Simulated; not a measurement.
# Ga47H2O72 defect cell: relaxing the atoms and phonons

Aim: for Ga47H2O72 defect cell, 2 runs in a chain (relaxing the atoms and phonons).

Method: DFT PBE, scalar-relativistic, plane waves, PAW.

## (1) The system as given

The structure is monoclinic, space group Pm (No. 6). Conventional cell: a = 11.596 Å, b = 9.111 Å, c = 12.214 Å, α = 90.00°, β = 103.83°, γ = 90.00°. Ga (site symmetry 1) is surrounded by 4 O at 1.83 to 1.86 Å. Ga (site symmetry m) has 4 O at 1.83 to 1.86 Å as nearest neighbours. Only part of the 80 independent sites is listed.

The input asks for a charge of -1 e on the cell.

Structure file:

```xyz
121
Lattice="12.2140 0.0000 0.0000 0.0000 9.1113 0.0000 -2.7720 0.0000 11.2600" Properties=species:S:1:pos:R:3 pbc="T T T"
Ga    0.0041    6.0742    4.4736
Ga   -1.3819    6.0742   10.1036
Ga    6.1111    7.5927    4.4736
Ga    4.7251    7.5927   10.1036
Ga    0.0041    3.0371    4.4736
Ga   -1.3819    3.0371   10.1036
Ga    6.1111    4.5556    4.4736
Ga    4.7251    4.5556   10.1036
Ga    0.0041    0.0000    4.4736
Ga   -1.3819    0.0000   10.1036
Ga    6.1111    1.5186    4.4736
Ga    4.7251    1.5186   10.1036
Ga    4.7170    7.5927    1.1564
Ga    3.3310    7.5927    6.7864
Ga    4.7170    4.5556    1.1564
Ga    3.3310    4.5556    6.7864
Ga   10.8240    6.0742    1.1564
Ga    9.4380    6.0742    6.7864
Ga    4.7170    1.5186    1.1564
Ga    3.3310    1.5186    6.7864
Ga   10.8240    3.0371    1.1564
Ga    9.4380    3.0371    6.7864
Ga   10.8240    0.0000    1.1564
Ga    9.4380    0.0000    6.7864
Ga    0.1167    7.5927    7.3979
Ga    1.5026    4.5556    1.7679
Ga    0.1167    4.5556    7.3979
Ga    7.6096    6.0742    1.7679
Ga    6.2237    6.0742    7.3979
Ga    1.5026    1.5186    1.7679
Ga    0.1167    1.5186    7.3979
Ga    7.6096    3.0371    1.7679
Ga    6.2237    3.0371    7.3979
Ga    7.6096    0.0000    1.7679
Ga    6.2237    0.0000    7.3979
Ga    3.2184    6.0742    3.8621
Ga    1.8324    6.0742    9.4921
Ga    9.3254    7.5927    3.8621
Ga    7.9394    7.5927    9.4921
Ga    3.2184    3.0371    3.8621
Ga    1.8324    3.0371    9.4921
Ga    9.3254    4.5556    3.8621
Ga    7.9394    4.5556    9.4921
Ga    3.2184    0.0000    3.8621
Ga    1.8324    0.0000    9.4921
Ga    9.3254    1.5186    3.8621
Ga    7.9394    1.5186    9.4921
O     1.8570    6.0742    0.6182
O     0.4710    6.0742    6.2482
O     7.9640    7.5927    0.6182
O     6.5780    7.5927    6.2482
O     1.8570    3.0371    0.6182
O     0.4710    3.0371    6.2482
O     7.9640    4.5556    0.6182
O     6.5780    4.5556    6.2482
O     1.8570    0.0000    0.6182
O     0.4710    0.0000    6.2482
O     7.9640    1.5186    0.6182
O     6.5780    1.5186    6.2482
O     2.8640    7.5927    5.0118
O     1.4780    7.5927   10.6418
O     2.8640    4.5556    5.0118
O     1.4780    4.5556   10.6418
O     8.9710    6.0742    5.0118
O     7.5850    6.0742   10.6418
O     2.8640    1.5186    5.0118
O     1.4780    1.5186   10.6418
O     8.9710    3.0371    5.0118
O     7.5850    3.0371   10.6418
O     8.9710    0.0000    5.0118
O     7.5850    0.0000   10.6418
O     1.3361    6.0742    3.1708
O    -0.0499    6.0742    8.8008
O     7.4431    7.5927    3.1708
O     6.0571    7.5927    8.8008
O     1.3361    3.0371    3.1708
O    -0.0499    3.0371    8.8008
O     7.4431    4.5556    3.1708
O     6.0571    4.5556    8.8008
O     1.3361    0.0000    3.1708
O    -0.0499    0.0000    8.8008
O     7.4431    1.5186    3.1708
O     6.0571    1.5186    8.8008
O     3.3849    7.5927    2.4592
O     1.9989    7.5927    8.0892
O     3.3849    4.5556    2.4592
O     1.9989    4.5556    8.0892
O     9.4919    6.0742    2.4592
O     8.1059    6.0742    8.0892
O     3.3849    1.5186    2.4592
O     1.9989    1.5186    8.0892
O     9.4919    3.0371    2.4592
O     8.1059    3.0371    8.0892
O     9.4919    0.0000    2.4592
O     8.1059    0.0000    8.0892
O     5.7013    6.0742    1.4447
O     4.3153    6.0742    7.0747
O    11.8083    7.5927    1.4447
O    10.4223    7.5927    7.0747
O     5.7013    3.0371    1.4447
O     4.3153    3.0371    7.0747
O    11.8083    4.5556    1.4447
O    10.4223    4.5556    7.0747
O     5.7013    0.0000    1.4447
O     4.3153    0.0000    7.0747
O    11.8083    1.5186    1.4447
O    10.4223    1.5186    7.0747
O    -0.9803    7.5927    4.1853
O    -2.3663    7.5927    9.8154
O    -0.9803    4.5556    4.1853
O    -2.3663    4.5556    9.8154
O     5.1267    6.0742    4.1853
O     3.7407    6.0742    9.8154
O    -0.9803    1.5186    4.1853
O    -2.3663    1.5186    9.8154
O     5.1267    3.0371    4.1853
O     3.7407    3.0371    9.8154
O     5.1267    0.0000    4.1853
O     3.7407    0.0000    9.8154
H     1.6778    6.8423    1.1998
H     1.6778    8.3432    1.1998
```

## (2) Relaxing the atoms: Ga47H2O72 defect cell, no spin, charge -1

Contents of input.yaml:

```yaml
crystal:
  lattice:
    - [12.214, 0.0, 0.0]
    - [0.0, 9.1113, 0.0]
    - [-2.77197779, 0.0, 11.26001748]
  atoms:
    - { symbol: Ga, position: [0.0905, 0.66666667, 0.3973] }
    - { symbol: Ga, position: [0.0905, 0.66666667, 0.8973] }
    - { symbol: Ga, position: [0.5905, 0.83333333, 0.3973] }
    - { symbol: Ga, position: [0.5905, 0.83333333, 0.8973] }
    - { symbol: Ga, position: [0.0905, 0.33333333, 0.3973] }
    - { symbol: Ga, position: [0.0905, 0.33333333, 0.8973] }
    - { symbol: Ga, position: [0.5905, 0.5, 0.3973] }
    - { symbol: Ga, position: [0.5905, 0.5, 0.8973] }
    - { symbol: Ga, position: [0.0905, 0.0, 0.3973] }
    - { symbol: Ga, position: [0.0905, 0.0, 0.8973] }
    - { symbol: Ga, position: [0.5905, 0.16666667, 0.3973] }
    - { symbol: Ga, position: [0.5905, 0.16666667, 0.8973] }
    - { symbol: Ga, position: [0.4095, 0.83333333, 0.1027] }
    - { symbol: Ga, position: [0.4095, 0.83333333, 0.6027] }
    - { symbol: Ga, position: [0.4095, 0.5, 0.1027] }
    - { symbol: Ga, position: [0.4095, 0.5, 0.6027] }
    - { symbol: Ga, position: [0.9095, 0.66666667, 0.1027] }
    - { symbol: Ga, position: [0.9095, 0.66666667, 0.6027] }
    - { symbol: Ga, position: [0.4095, 0.16666667, 0.1027] }
    - { symbol: Ga, position: [0.4095, 0.16666667, 0.6027] }
    - { symbol: Ga, position: [0.9095, 0.33333333, 0.1027] }
    - { symbol: Ga, position: [0.9095, 0.33333333, 0.6027] }
    - { symbol: Ga, position: [0.9095, 0.0, 0.1027] }
    - { symbol: Ga, position: [0.9095, 0.0, 0.6027] }
    - { symbol: Ga, position: [0.15866, 0.83333333, 0.65701] }
    - { symbol: Ga, position: [0.15866, 0.5, 0.15701] }
    - { symbol: Ga, position: [0.15866, 0.5, 0.65701] }
    - { symbol: Ga, position: [0.65866, 0.66666667, 0.15701] }
    - { symbol: Ga, position: [0.65866, 0.66666667, 0.65701] }
    - { symbol: Ga, position: [0.15866, 0.16666667, 0.15701] }
    - { symbol: Ga, position: [0.15866, 0.16666667, 0.65701] }
    - { symbol: Ga, position: [0.65866, 0.33333333, 0.15701] }
    - { symbol: Ga, position: [0.65866, 0.33333333, 0.65701] }
    - { symbol: Ga, position: [0.65866, 0.0, 0.15701] }
    - { symbol: Ga, position: [0.65866, 0.0, 0.65701] }
    - { symbol: Ga, position: [0.34134, 0.66666667, 0.34299] }
    - { symbol: Ga, position: [0.34134, 0.66666667, 0.84299] }
    - { symbol: Ga, position: [0.84134, 0.83333333, 0.34299] }
    - { symbol: Ga, position: [0.84134, 0.83333333, 0.84299] }
    - { symbol: Ga, position: [0.34134, 0.33333333, 0.34299] }
    - { symbol: Ga, position: [0.34134, 0.33333333, 0.84299] }
    - { symbol: Ga, position: [0.84134, 0.5, 0.34299] }
    - { symbol: Ga, position: [0.84134, 0.5, 0.84299] }
    - { symbol: Ga, position: [0.34134, 0.0, 0.34299] }
    - { symbol: Ga, position: [0.34134, 0.0, 0.84299] }
    - { symbol: Ga, position: [0.84134, 0.16666667, 0.34299] }
    - { symbol: Ga, position: [0.84134, 0.16666667, 0.84299] }
    - { symbol: O, position: [0.1645, 0.66666667, 0.0549] }
    - { symbol: O, position: [0.1645, 0.66666667, 0.5549] }
    - { symbol: O, position: [0.6645, 0.83333333, 0.0549] }
    - { symbol: O, position: [0.6645, 0.83333333, 0.5549] }
    - { symbol: O, position: [0.1645, 0.33333333, 0.0549] }
    - { symbol: O, position: [0.1645, 0.33333333, 0.5549] }
    - { symbol: O, position: [0.6645, 0.5, 0.0549] }
    - { symbol: O, position: [0.6645, 0.5, 0.5549] }
    - { symbol: O, position: [0.1645, 0.0, 0.0549] }
    - { symbol: O, position: [0.1645, 0.0, 0.5549] }
    - { symbol: O, position: [0.6645, 0.16666667, 0.0549] }
    - { symbol: O, position: [0.6645, 0.16666667, 0.5549] }
    - { symbol: O, position: [0.3355, 0.83333333, 0.4451] }
    - { symbol: O, position: [0.3355, 0.83333333, 0.9451] }
    - { symbol: O, position: [0.3355, 0.5, 0.4451] }
    - { symbol: O, position: [0.3355, 0.5, 0.9451] }
    - { symbol: O, position: [0.8355, 0.66666667, 0.4451] }
    - { symbol: O, position: [0.8355, 0.66666667, 0.9451] }
    - { symbol: O, position: [0.3355, 0.16666667, 0.4451] }
    - { symbol: O, position: [0.3355, 0.16666667, 0.9451] }
    - { symbol: O, position: [0.8355, 0.33333333, 0.4451] }
    - { symbol: O, position: [0.8355, 0.33333333, 0.9451] }
    - { symbol: O, position: [0.8355, 0.0, 0.4451] }
    - { symbol: O, position: [0.8355, 0.0, 0.9451] }
    - { symbol: O, position: [0.1733, 0.66666667, 0.2816] }
    - { symbol: O, position: [0.1733, 0.66666667, 0.7816] }
    - { symbol: O, position: [0.6733, 0.83333333, 0.2816] }
    - { symbol: O, position: [0.6733, 0.83333333, 0.7816] }
    - { symbol: O, position: [0.1733, 0.33333333, 0.2816] }
    - { symbol: O, position: [0.1733, 0.33333333, 0.7816] }
    - { symbol: O, position: [0.6733, 0.5, 0.2816] }
    - { symbol: O, position: [0.6733, 0.5, 0.7816] }
    - { symbol: O, position: [0.1733, 0.0, 0.2816] }
    - { symbol: O, position: [0.1733, 0.0, 0.7816] }
    - { symbol: O, position: [0.6733, 0.16666667, 0.2816] }
    - { symbol: O, position: [0.6733, 0.16666667, 0.7816] }
    - { symbol: O, position: [0.3267, 0.83333333, 0.2184] }
    - { symbol: O, position: [0.3267, 0.83333333, 0.7184] }
    - { symbol: O, position: [0.3267, 0.5, 0.2184] }
    - { symbol: O, position: [0.3267, 0.5, 0.7184] }
    - { symbol: O, position: [0.8267, 0.66666667, 0.2184] }
    - { symbol: O, position: [0.8267, 0.66666667, 0.7184] }
    - { symbol: O, position: [0.3267, 0.16666667, 0.2184] }
    - { symbol: O, position: [0.3267, 0.16666667, 0.7184] }
    - { symbol: O, position: [0.8267, 0.33333333, 0.2184] }
    - { symbol: O, position: [0.8267, 0.33333333, 0.7184] }
    - { symbol: O, position: [0.8267, 0.0, 0.2184] }
    - { symbol: O, position: [0.8267, 0.0, 0.7184] }
    - { symbol: O, position: [0.4959, 0.66666667, 0.1283] }
    - { symbol: O, position: [0.4959, 0.66666667, 0.6283] }
    - { symbol: O, position: [0.9959, 0.83333333, 0.1283] }
    - { symbol: O, position: [0.9959, 0.83333333, 0.6283] }
    - { symbol: O, position: [0.4959, 0.33333333, 0.1283] }
    - { symbol: O, position: [0.4959, 0.33333333, 0.6283] }
    - { symbol: O, position: [0.9959, 0.5, 0.1283] }
    - { symbol: O, position: [0.9959, 0.5, 0.6283] }
    - { symbol: O, position: [0.4959, 0.0, 0.1283] }
    - { symbol: O, position: [0.4959, 0.0, 0.6283] }
    - { symbol: O, position: [0.9959, 0.16666667, 0.1283] }
    - { symbol: O, position: [0.9959, 0.16666667, 0.6283] }
    - { symbol: O, position: [0.0041, 0.83333333, 0.3717] }
    - { symbol: O, position: [0.0041, 0.83333333, 0.8717] }
    - { symbol: O, position: [0.0041, 0.5, 0.3717] }
    - { symbol: O, position: [0.0041, 0.5, 0.8717] }
    - { symbol: O, position: [0.5041, 0.66666667, 0.3717] }
    - { symbol: O, position: [0.5041, 0.66666667, 0.8717] }
    - { symbol: O, position: [0.0041, 0.16666667, 0.3717] }
    - { symbol: O, position: [0.0041, 0.16666667, 0.8717] }
    - { symbol: O, position: [0.5041, 0.33333333, 0.3717] }
    - { symbol: O, position: [0.5041, 0.33333333, 0.8717] }
    - { symbol: O, position: [0.5041, 0.0, 0.3717] }
    - { symbol: O, position: [0.5041, 0.0, 0.8717] }
    - { symbol: H, position: [0.16154594, 0.75097202, 0.10655051] }
    - { symbol: H, position: [0.16154594, 0.91569465, 0.10655051] }
total_charge: -1
scf:
  occupations: { method: fixed }
output:
  forces: true
  stress: false
  eigenvalues: true
  efg: {}
kpoints:
  mp_grid: { grid: [1, 1, 1] }
hamiltonian:
  xc: pbe
relax:
  f_tol: 0.01
  max_steps: 120
```

Run with:

```sh
$ dft run input.yaml --threads 8 --pin off --max-ram 20480MiB --backend cpu --events-out ev --progress --plain --runs-dir out
```

Output:

```text
Warning: RAYON_NUM_THREADS=8 ignored (pool sized by the plan → 8); use --threads N
Engine: dft, aarch64-unknown-linux-gnu
Pseudopotentials: kind: paw
Pseudopotential: Ga, paw, valence charge 13, recommended cutoff 420 eV (normal), Ga.paw
Pseudopotential: O, paw, valence charge 6, recommended cutoff 420 eV (normal), O.paw
Pseudopotential: H, paw, valence charge 1, recommended cutoff 420 eV (normal), H.paw
Functional definition: PBE
  parameter kappa = 0.804
  parameter beta = 0.06672455060314922
  exchange = pbe_x(kappa = kappa, mu = beta*pi^2/3)
  correlation = pbe_c(beta = beta)
Crystal: 121 atoms, lattice volume = 1253.076 Å³
Basis set: ecut = 420 eV, 24547 PW (Γ), exchange–correlation on 180×128×160 points (8 copies of the dense FFT grid, shifted against one another)
Bands: 644, of which v1, the nominal top of the filled ones, is band 523 counted from 1 (522 counted from 0)
Symmetry: 2 space group operations
Space group: Pm (ITA 6), of the structure as read, at distance tolerance 1.1e-4 Å
k-points: 1
Non-local potential: Ga, projectors of the file, l = 0: 2, l = 1: 2, l = 2: 3, l = 3: 1
Non-local potential: O, projectors of the file, l = 0: 2, l = 1: 2, l = 2: 1
Non-local potential: H, projectors of the file, l = 0: 2, l = 1: 1
PAW form: soft (Blöchl's): semilocal exchange-correlation on the pseudo side does not see the compensation charge
PAW one-centre angular grid: Ga, 590 points (default); XC on 64 Gauss nodes
PAW one-centre angular grid: O, 110 points (default); XC on 64 Gauss nodes
PAW one-centre angular grid: H, 110 points (default); XC on 64 Gauss nodes
Initial density: superposition of atomic densities (neutral atoms scaled as one to the charged cell's electrons: chi_scale 0, normalization atom), corrected by the library's trained network
Initial wavefunctions: pseudopotential atomic-orbital guess
Functional: x = pbe(κ = 0.804, μ = 0.2195149727645171), c = pbe(β = 0.06672455060314922)
SCF iter   1: F=—  HF=-218713.543534 eV  |F-HF|=—  |Δ(HF+E_count)|=         —  Δρ=4.30e-3  dr2=2.16e-1  ethr=1.77e-3  ⟨swp⟩=5.0  Hψ=1995  notcnv=0  defer=119
preconditioner: auto → Resta (q_TF=auto, 2.647 Å⁻¹)  ε∞=4.7  [insulator: Δε(μ)=1.643 eV  Ē_g=17.757 eV  n_scr=384 (ndim 8)  ℏωp=33.9 eV  f_vac=0.014  ε∞_Penn≈4.7]
SCF iter   2: F=—  HF=-218713.495960 eV  |F-HF|=—  |Δ(HF+E_count)|=   4.76e-2  Δρ=1.80e-3  dr2=3.66e-2  ethr=2.07e-5  ⟨swp⟩=2.0  Hψ=1266  notcnv=0  defer=119
SCF iter   3: F=—  HF=-218713.488131 eV  |F-HF|=—  |Δ(HF+E_count)|=   7.83e-3  Δρ=7.54e-4  dr2=1.14e-2  ethr=3.50e-6  ⟨swp⟩=2.0  Hψ=987  notcnv=0  defer=119
SCF iter   4: F=—  HF=-218713.486563 eV  |F-HF|=—  |Δ(HF+E_count)|=   1.57e-3  Δρ=2.84e-4  dr2=7.86e-4  ethr=1.09e-6  ⟨swp⟩=2.0  Hψ=987  notcnv=0  defer=119
SCF iter   5: F=—  HF=-218713.488709 eV  |F-HF|=—  |Δ(HF+E_count)|=   2.15e-3  Δρ=2.15e-4  dr2=4.59e-4  ethr=7.52e-8  ⟨swp⟩=2.0  Hψ=1108  notcnv=0  defer=114
SCF iter   6: F=—  HF=-218713.488593 eV  |F-HF|=—  |Δ(HF+E_count)|=   1.16e-4  Δρ=3.07e-5  dr2=1.07e-5  ethr=4.39e-8  ⟨swp⟩=2.0  Hψ=1007  notcnv=0  defer=114
SCF iter   7: F=—  HF=-218713.488602 eV  |F-HF|=—  |Δ(HF+E_count)|=   9.57e-6  Δρ=1.75e-5  dr2=3.46e-6  ethr=2.39e-10  ⟨swp⟩=15.0  Hψ=4190  notcnv=0
SCF iter   8: F=-218713.488602 eV  HF=-218713.488602 eV  |F-HF|=8.32e-8  |Δ(HF+E_count)|=   1.62e-7  Δρ=6.22e-6  dr2=4.72e-7  ethr=2.39e-10  ⟨swp⟩=5.0  Hψ=2315  notcnv=0
SCF 1 converged in 8 iterations: F = -218713.488602 eV  dr2 = 4.72e-7
relax step   1: F+E_penalty+E_count = -218713.48860231 eV  Δ(F+E_penalty+E_count) = +0.000e0 eV  max|allowed force component| = 1.839e0 eV/Å  Δτ_max = 0.0000 Å  (8 SCF iters, dr2 threshold 2.50e-6 eV, accepted)
[... 11 lines left out ...]
relax step   2: F+E_penalty+E_count = -218714.46012544 eV  Δ(F+E_penalty+E_count) = -9.715e-1 eV  max|allowed force component| = 9.289e-1 eV/Å  Δτ_max = 0.1778 Å  (6 SCF iters, dr2 threshold 1.00e-4 eV, accepted)
[... 26 lines left out ...]
[... 466 lines left out ...]
    - { symbol: O, position: [0.8307606092649081, 0.3333333333333332, 0.9455814227015078] }
    - { symbol: O, position: [0.8309246274963247, -0.0005952643574045075, 0.4455754662649826] }
    - { symbol: O, position: [0.832762605026977, 0.0005249921706019505, 0.9464721283809244] }
    - { symbol: O, position: [0.1747610349526117, 0.6494777304628585, 0.2841725732120945] }
    - { symbol: O, position: [0.17290526729421643, 0.6665220139326596, 0.7799987911771841] }
    - { symbol: O, position: [0.6726837001891821, 0.8333333333333333, 0.2798974872468195] }
    - { symbol: O, position: [0.6727778230830497, 0.8333333333333333, 0.7809928939761178] }
    - { symbol: O, position: [0.17370802636255514, 0.3333333333333332, 0.28437063523592143] }
    - { symbol: O, position: [0.17240605957002939, 0.3333333333333332, 0.781519866093515] }
    - { symbol: O, position: [0.6732004539711512, 0.5007435083655531, 0.28024127467500054] }
    - { symbol: O, position: [0.6726300862244314, 0.5004161210911937, 0.7808977915233231] }
    - { symbol: O, position: [0.1747610349526117, 0.017188936203808135, 0.2841725732120945] }
    - { symbol: O, position: [0.17290526729421643, 0.00014465273400695488, 0.7799987911771841] }
    - { symbol: O, position: [0.6732004539711512, 0.165923158301113, 0.28024127467500054] }
    - { symbol: O, position: [0.6726300862244314, 0.16625054557547264, 0.7808977915233231] }
    - { symbol: O, position: [0.337133411527989, 0.8333333333333333, 0.2269985507880611] }
    - { symbol: O, position: [0.3275164999077523, 0.8333333333333333, 0.7197584726220908] }
    - { symbol: O, position: [0.3294325170576673, 0.497092690281574, 0.21852762409467769] }
    - { symbol: O, position: [0.32790742039768095, 0.5000416332240545, 0.7196054548374242] }
    - { symbol: O, position: [0.8288355744328888, 0.6674140398494883, 0.2193232682198843] }
    - { symbol: O, position: [0.8278841768506534, 0.6669556901227371, 0.7197610321077236] }
    - { symbol: O, position: [0.3294325170576673, 0.1695739763850922, 0.21852762409467769] }
    - { symbol: O, position: [0.32790742039768095, 0.16662503344261204, 0.7196054548374242] }
    - { symbol: O, position: [0.8276891027241539, 0.3333333333333332, 0.21994534024994095] }
    - { symbol: O, position: [0.8273578761876579, 0.3333333333333332, 0.7200117210188414] }
    - { symbol: O, position: [0.8288355744328888, -0.0007473731828218043, 0.2193232682198843] }
    - { symbol: O, position: [0.8278841768506534, -0.00028902345607049454, 0.7197610321077236] }
    - { symbol: O, position: [0.4976895268205366, 0.6666844636399383, 0.12432976594502256] }
    - { symbol: O, position: [0.4974766502431097, 0.6675561148761125, 0.6295993250776694] }
    - { symbol: O, position: [1.0040771399327595, 0.8333333333333333, 0.12104321950976198] }
    - { symbol: O, position: [0.9967859437256967, 0.8333333333333333, 0.6280569087341266] }
    - { symbol: O, position: [0.4983305494175507, 0.3333333333333332, 0.12495028373859499] }
    - { symbol: O, position: [0.49815847041534517, 0.3333333333333332, 0.6300331244848018] }
    - { symbol: O, position: [0.9960944724087287, 0.4996496650206236, 0.1264826872537663] }
    - { symbol: O, position: [0.9964544343438312, 0.49994398067519585, 0.6281928798248345] }
    - { symbol: O, position: [0.4976895268205366, -1.779697327155407e-5, 0.12432976594502256] }
    - { symbol: O, position: [0.4974766502431097, -0.0008894482094459084, 0.6295993250776694] }
    - { symbol: O, position: [0.9960944724087287, 0.1670170016460428, 0.1264826872537663] }
    - { symbol: O, position: [0.9964544343438312, 0.16672268599147047, 0.6281928798248345] }
    - { symbol: O, position: [0.00452316706385561, 0.8333333333333333, 0.37328239411139613] }
    - { symbol: O, position: [0.003343070379211971, 0.8333333333333333, 0.8717011443072666] }
    - { symbol: O, position: [0.0022214067282581157, 0.49978552479950367, 0.37551723416371513] }
    - { symbol: O, position: [0.0028867363397059587, 0.4983282820895132, 0.8721915185682435] }
    - { symbol: O, position: [0.503644148452997, 0.6657792668351579, 0.3753507536936186] }
    - { symbol: O, position: [0.5035710912316431, 0.666370053751511, 0.8731588918933318] }
    - { symbol: O, position: [0.0022214067282581157, 0.16688114186716282, 0.37551723416371513] }
    - { symbol: O, position: [0.0028867363397059587, 0.1683383845771534, 0.8721915185682435] }
    - { symbol: O, position: [0.5066364557681897, 0.3333333333333332, 0.37244412389854464] }
    - { symbol: O, position: [0.5033614556187105, 0.3333333333333332, 0.8738915118912728] }
    - { symbol: O, position: [0.503644148452997, 0.0008873998315087776, 0.3753507536936186] }
    - { symbol: O, position: [0.5035710912316431, 0.00029661291515552826, 0.8731588918933318] }
    - { symbol: H, position: [0.13310567781498042, 0.7366183894459873, 0.09341364842967372] }
    - { symbol: H, position: [0.13310567781498042, 0.9300482772206791, 0.09341364842967372] }
```

Wall time 2.9 min (8 threads of Arm Neoverse V2, shared host); peak memory 2.4 GiB.

Step by step:

| step | energy from step 1 (eV/cell) | largest force component (eV/Å) |
| --- | --- | --- |
| 1 | 0.0000 | 1.8390 |
| 2 | -0.9715 | 0.9289 |
| 3 | -1.2266 | 0.3178 |
| 4 | -1.2635 | 0.2257 |
| 5 | -1.3036 | 0.1516 |
| 6 | -1.3153 | 0.4723 |
| 7 | -1.3283 | 0.2172 |
| 8 | -1.3365 | 0.0629 |
| 9 | -1.3370 | 0.0651 |
| 10 | -1.3381 | 0.0367 |
| 11 | -1.3383 | 0.0097 |
| 12 | -1.3383 | 0.0097 |

Step 1 is the start.

(Part 1 of 2 ends here.)
